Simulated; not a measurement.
# Mo3As: one candidate of a structure search, part 2 of 2

The task: take a trial cell of Mo3As to zero force and stress.

DFT PBE, scalar-relativistic, plane waves, PAW. Earlier steps stand in the parts before.

**4. Coarse relaxation, continued**

The end of the coarse run is made exact in the group found at a tolerance of 0.06 Å and reduced to its primitive cell.

File input.yaml:

```yaml
crystal:
  lattice:
    - [-2.6050243673, 2.6050243673, 2.6050243673]
    - [2.6050243673, -2.6050243673, 2.6050243673]
    - [2.6050243673, 2.6050243673, -2.6050243673]
  atoms:
    - { symbol: Mo, position: [0.0, 0.5, 0.5] }
    - { symbol: Mo, position: [0.5, 0.0, 0.5] }
    - { symbol: Mo, position: [0.5, 0.5, 0.0] }
    - { symbol: As, position: [0.0, 0.0, 0.0] }
basis:
  ecutwfc: 420
kpoints:
  mp_grid: { grid: [6, 6, 6] }
hamiltonian:
  xc: pbe
scf:
  occupations: { method: gaussian, width: 0.1 }
  lower_state_search: "off"
output:
  forces: true
  stress: true
  eigenvalues: true
relax:
  adjacent_minimum: "off"
  f_tol: 0.04
  max_steps: 70
  cell: { stress_tol: 0.4 }
```

Started as:

```bash
dft run input.yaml --threads 1 --pin off --max-ram 2560MiB --backend cpu --events-out ev --progress --plain --runs-dir out
```

Standard output, cut to the lines that bear on the results:

```text
Warning: RAYON_NUM_THREADS=1 ignored (pool sized by the plan → 1); use --threads N
[...]
Pseudopotentials: kind: paw
Pseudopotential: Mo, paw, valence charge 14, recommended cutoff 420 eV (normal), Mo.paw
Pseudopotential: As, paw, valence charge 15, recommended cutoff 420 eV (normal), As.paw
Functional definition: PBE
[...]
Crystal: 4 atoms, lattice volume = 70.712 Å³
Basis set: ecut = 420 eV, 1409 PW (Γ), exchange–correlation on 64×64×64 points (8 copies of the dense FFT grid, shifted against one another)
Bands: 35, of which v1, the nominal top of the filled ones, is band 29 counted from 1 (28 counted from 0)
Symmetry: 48 space group operations
Space group: Im-3m (ITA 229), of the structure as read, at distance tolerance 4.1e-5 Å
k-points: 16 of 216
[...]
SCF iter   1: F=—  HF=-19720.450332 eV  |F-HF|=—  |Δ(HF+E_count)|=         —  Δρ=6.70e-3  dr2=3.46e-2  ethr=1.77e-3  ⟨swp⟩=5.2  Hψ=1997  notcnv=0
[...]
  atom   2  Mo     0.00000000     0.00000000     0.00000000
  atom   3  Mo     0.00000000     0.00000000     0.00000000
  atom   4  As    -0.00000000    -0.00000000     0.00000000
[...]
--- Stress (GPa, compression-positive) ---
       -0.326984      -0.000000       0.000000
       -0.000000      -0.326984      -0.000000
        0.000000       0.000000      -0.326984
  P = ⅓ Tr σ = -0.3270 GPa (-3.270 kbar)
--- Band table (eV; the first three rows and the last of 16) ---
[...]
--- Relaxed structure (1 steps of the walk, 1 accepted, 1 SCFs on fresh bases) ---
  F+E_penalty+E_count = -19720.44589812 eV   max|allowed force component| = 2.311e-29 eV/Å   (the final SCF, on the basis selected at the relaxed cell)
  cell:  # Å, volume = 70.7124 Å³
    - [-2.6050243673, 2.6050243673, 2.6050243673]
    - [2.6050243673, -2.6050243673, 2.6050243673]
    - [2.6050243673, 2.6050243673, -2.6050243673]
  atoms:
    - { symbol: Mo, position: [0.0, 0.5, 0.5] }
    - { symbol: Mo, position: [0.5, 0.0, 0.5] }
    - { symbol: Mo, position: [0.5, 0.5, 0.0] }
    - { symbol: As, position: [0.0, 0.0, 0.0] }
```

Run time: 5.5 s. Hardware: 1 thread of Arm Neoverse V1, shared host; peak memory 0.35 GiB.

Step by step:

| step | E - E(step 1) (eV/cell) | largest force component (eV/Å) | pressure (GPa) | volume (Å³) |
| --- | --- | --- | --- | --- |
| 1 | 0.0000 | 0.0000 | -0.33 | 70.71 |
| 2 | 0.0000 | 0.0000 | -0.33 | 70.71 |

Step 1 is the start. Step 2 repeats the geometry before it on a plane-wave basis chosen anew for that cell, so its energy need not be comparable with the rows above.

Lengths and angles in the start's conventional setting:

|  | before | after | change |
| --- | --- | --- | --- |
| a (Å) | 5.210 | 5.210 | 0.0 % |
| b (Å) | 5.210 | 5.210 | 0.0 % |
| c (Å) | 5.210 | 5.210 | 0.0 % |
| volume (Å³/atom) | 17.68 | 17.68 | 0.0 % |
| shortest distance (Å) | 2.605 | 2.605 | 0.0 % |
| space group (0.01 Å) | Im-3m | Im-3m | same |

The run keeps the 48 symmetry operations of the start, so it could not have lowered the symmetry.

**5. Spin check on a coarse mesh**

File input.yaml:

```yaml
crystal:
  lattice:
    - [-2.6050243673, 2.6050243673, 2.6050243673]
    - [2.6050243673, -2.6050243673, 2.6050243673]
    - [2.6050243673, 2.6050243673, -2.6050243673]
  atoms:
    - { symbol: Mo, position: [0.0, 0.5, 0.5], spin: 1.0 }
    - { symbol: Mo, position: [0.5, 0.0, 0.5], spin: 1.0 }
    - { symbol: Mo, position: [0.5, 0.5, 0.0], spin: 1.0 }
    - { symbol: As, position: [0.0, 0.0, 0.0] }
basis:
  ecutwfc: 420
kpoints:
  mp_grid: { grid: [6, 6, 6] }
hamiltonian:
  xc: pbe
scf:
  occupations: { method: gaussian, width: 0.1 }
  lower_state_search: "off"
output:
  forces: true
  stress: true
  eigenvalues: true
  populations: true
magnetization:
  spin_polarized: true
```

Started as:

```bash
dft run input.yaml --threads 1 --pin off --max-ram 2560MiB --backend cpu --events-out ev --progress --plain --runs-dir out
```

Standard output, cut to the lines that bear on the results:

```text
[...]
SCF converged after 16 iterations
Magnetization: -0.0000 μB (28.5000 up, 28.5000 down)
Absolute magnetization: 0.0000 μB (∫|ρ↑−ρ↓|, with the PAW one-centre terms)
Spin contamination: 0.0000 ħ² per cell (⟨S²⟩ above its minimum at these occupations)
Per-site moments (μB) at R_I (Å): [(-1.1833459940837785e-6, 1.07457255151125), (-1.1833459940238475e-6, 1.07457255151125), (-1.1833459940822873e-6, 1.07457255151125), (4.5067499371006577e-7, 1.07457255151125)]
Free energy (F): -19720.445898 eV
[...]
E sigma→0 (E₀):  -19720.432050 eV
Entropy (-TS):   -0.027696 eV (-6.924 meV/atom)
Fermi energy:    16.930435 eV
[...]
--- Forces (eV/Å), atoms counted from 1 ---
  atom   1  Mo     0.00000000    -0.00000000     0.00000000
  atom   2  Mo     0.00000000    -0.00000000     0.00000000
  atom   3  Mo     0.00000000    -0.00000000    -0.00000000
  atom   4  As    -0.00000000     0.00000000     0.00000000
[...]
--- Stress (GPa, compression-positive) ---
       -0.326982      -0.000000      -0.000000
       -0.000000      -0.326982       0.000000
        0.000000       0.000000      -0.326982
  P = ⅓ Tr σ = -0.3270 GPa (-3.270 kbar)
--- Band table (eV; the first three rows and the last of 32) ---
[...]
--- Löwdin populations: 4 sites ---
  site symbol       q [e]    m [muB]
     0     Mo     13.8714    -0.0000
     1     Mo     13.8714    -0.0000
     2     Mo     13.8714    -0.0000
     3     As     15.1978     0.0000
  spilling = 0.003299 (of n_electrons = 57.000000)
```

Run time: 9.8 s. Hardware: 1 thread of Arm Neoverse V1, shared host; peak memory 0.37 GiB.

Per atom:

```csv
atom,Löwdin electrons
Mo1,13.87
Mo2,13.87
Mo3,13.87
As4,15.20
```

The Löwdin counts miss 0.19 of the 57 electrons, which the atomic orbitals do not span, so they are no charges.

The same cell is solved with trial moments on Mo. The largest site moment that stays is 0.00 μB and the cell's total 0.00 μB. The workflow keeps spin only above 0.25 μB on a site, so the next run goes without spin.

**6. Relaxation on the finer mesh**

The end of the coarse run is made exact in the group found at a tolerance of 0.06 Å and reduced to its primitive cell.

File input.yaml:

```yaml
crystal:
  lattice:
    - [-2.6050243673, 2.6050243673, 2.6050243673]
    - [2.6050243673, -2.6050243673, 2.6050243673]
    - [2.6050243673, 2.6050243673, -2.6050243673]
  atoms:
    - { symbol: Mo, position: [0.0, 0.5, 0.5] }
    - { symbol: Mo, position: [0.5, 0.0, 0.5] }
    - { symbol: Mo, position: [0.5, 0.5, 0.0] }
    - { symbol: As, position: [0.0, 0.0, 0.0] }
basis:
  ecutwfc: 420
kpoints:
  mp_grid: { grid: [12, 12, 12] }
hamiltonian:
  xc: pbe
scf:
  occupations: { method: gaussian, width: 0.1 }
output:
  forces: true
  stress: true
  eigenvalues: true
  write_density: true
  write_potential: true
  elf: true
  volumetric_format: npy
relax:
  adjacent_minimum: "off"
  f_tol: 0.01
  max_steps: 80
  cell: { stress_tol: 0.05 }
```

Started as:

```bash
dft run input.yaml --threads 1 --pin off --max-ram 2560MiB --backend cpu --events-out ev --progress --plain --runs-dir out
```

Standard output, cut to the lines that bear on the results:

```text
Warning: RAYON_NUM_THREADS=1 ignored (pool sized by the plan → 1); use --threads N
[...]
Pseudopotentials: kind: paw
Pseudopotential: Mo, paw, valence charge 14, recommended cutoff 420 eV (normal), Mo.paw
Pseudopotential: As, paw, valence charge 15, recommended cutoff 420 eV (normal), As.paw
Functional definition: PBE
[...]
Crystal: 4 atoms, lattice volume = 70.712 Å³
Basis set: ecut = 420 eV, 1409 PW (Γ), exchange–correlation on 64×64×64 points (8 copies of the dense FFT grid, shifted against one another)
Bands: 35, of which v1, the nominal top of the filled ones, is band 29 counted from 1 (28 counted from 0)
Symmetry: 48 space group operations
Space group: Im-3m (ITA 229), of the structure as read, at distance tolerance 4.1e-5 Å
k-points: 72 of 1728
[...]
SCF iter   1: F=—  HF=-19720.460325 eV  |F-HF|=—  |Δ(HF+E_count)|=         —  Δρ=5.77e-3  dr2=3.72e-2  ethr=1.77e-3  ⟨swp⟩=5.2  Hψ=8891  notcnv=0
[...]
--- Stress (GPa, compression-positive) ---
       -0.005777       0.000000      -0.000000
       -0.000000      -0.005777       0.000000
       -0.000000       0.000000      -0.005777
  P = ⅓ Tr σ = -0.0058 GPa (-0.058 kbar)
--- Band table (eV; the first three rows and the last of 72) ---
[...]
--- Relaxed structure (3 steps of the walk, 3 accepted, 1 SCFs on fresh bases) ---
  F+E_penalty+E_count = -19720.45612294 eV   max|allowed force component| = 1.754e-29 eV/Å   (the final SCF, on the basis selected at the relaxed cell)
  cell:  # Å, volume = 70.3795 Å³
    - [-2.6009302376155823, 2.6009302376155823, 2.6009302376155823]
    - [2.6009302376155823, -2.6009302376155823, 2.6009302376155823]
    - [2.6009302376155823, 2.6009302376155823, -2.6009302376155823]
  atoms:
    - { symbol: Mo, position: [6.103185526802466e-35, 0.5, 0.5] }
    - { symbol: Mo, position: [0.5, 3.9767658483710325e-35, 0.5] }
    - { symbol: Mo, position: [0.5, 0.5, 1.4745697873992563e-35] }
    - { symbol: As, position: [1.6846338555585175e-37, -8.182507294165037e-37, -6.016549480176694e-37] }
```

Wall time 42 s (1 thread of Arm Neoverse V1, shared host); peak memory 0.44 GiB.

The steps of the relaxation:

| step | energy from step 1 (eV/cell) | largest force component (eV/Å) | pressure (GPa) | volume (Å³) |
| --- | --- | --- | --- | --- |
| 1 | 0.0000 | 0.0000 | -0.80 | 70.71 |
| 2 | -0.0002 | 0.0000 | 0.79 | 70.05 |
| 3 | -0.0009 | 0.0000 | -0.01 | 70.38 |
| 4 | -0.0008 | 0.0000 | -0.01 | 70.38 |

Step 1 is the start. Step 4 repeats the geometry before it on a plane-wave basis chosen anew for that cell, so its energy need not be comparable with the rows above.

Lengths and angles in the start's conventional setting:

|  | before | after | change |
| --- | --- | --- | --- |
| a (Å) | 5.210 | 5.202 | -0.2 % |
| b (Å) | 5.210 | 5.202 | -0.2 % |
| c (Å) | 5.210 | 5.202 | -0.2 % |
| volume (Å³/atom) | 17.68 | 17.59 | -0.5 % |
| shortest distance (Å) | 2.605 | 2.601 | -0.2 % |
| space group (0.01 Å) | Im-3m | Im-3m | same |

Forces and stress were held to the start's 48 operations: a distortion of lower symmetry was not tested.

The maps below are laid out on this run's own conventional cell (a, b, c = 5.202, 5.202, 5.202 Å).

Density in a lattice plane of the grid's cell (edges 5.20 and 5.20 Å, at 0.000 of the third edge), which holds Mo and As.

Ten even steps from ' ' (0.18 e/Å³) to '@' (33.91 e/Å³):
```
**==..              ..........              ..==
....                  ......                  ..
                                                
                                                
                                                
                                                
                                                
....                  ......                  ..
......              ..........              ....
......              ..........              ....
......              ..........              ....
....                  ......                  ..
                                                
                                                
                                                
                                                
                                                
....                  ......                  ..
**==..              ..........              ..==
@@##::              ..........              ::##
```
Columns run along the first of these edges and rows up along the second, over one cell in 24 and 20 even steps from the bottom left corner. Atoms in the plane (fractional): Mo at (0.50, 0.00), Mo at (0.50, 0.50), Mo at (0.00, 0.50), As at (0.00, 0.00).

ELF in the same plane.

Ten even steps from '0' (0.17) to '9' (0.75):
```
003686314897579841368630
346776201589998510267764
888765200147774100256788
777653211123332111235677
333222222222222222222233
110001222123332122210001
763101221246764212210136
998522222589998522222589
679852225897579852225897
159963236995159963236995
679852225897579852225897
998522222589998522222589
763101221246764212210136
110001222123332122210001
333222222222222222222233
777653211123332111235677
888765200147774100256788
346776201589998510267764
003686314897579841368630
202687315995159951378620
```
Columns run along the first of these edges and rows up along the second, over one cell in 24 and 20 even steps from the bottom left corner. Atoms in the plane (fractional): Mo at (0.50, 0.00), Mo at (0.50, 0.50), Mo at (0.00, 0.50), As at (0.00, 0.00).

Both are smooth fields of the valence electrons: close to the nuclei they are not physical.

Outside the cores ELF peaks at 0.65 in the shell around As, 0.8 Å from As.

**7. Outcome**

The summary covers parts 1 to 2. Changes of volume or cell count from the first structure of part 1.

| quantity | value |
| --- | --- |
| symmetry at the end (tolerance 0.05 Å) | space group Im-3m (No. 229) |
| conventional cell | a = 5.202 Å, b = 5.202 Å, c = 5.202 Å, α = 90.00°, β = 90.00°, γ = 90.00° |
| volume | 17.59 Å³/atom |
| energy over the elements | +0.94 eV/atom |
| gap on the mesh | none (metal) |

What this shows: The space group Im-3m (No. 229) is kept, and the volume per atom shrinks by 17.0 % from the first guess. The formation energy is positive, so the separate elements lie lower. No finished test with a distortion of lower symmetry is shown, so the end may be a saddle point. Other magnetic orders were not searched.
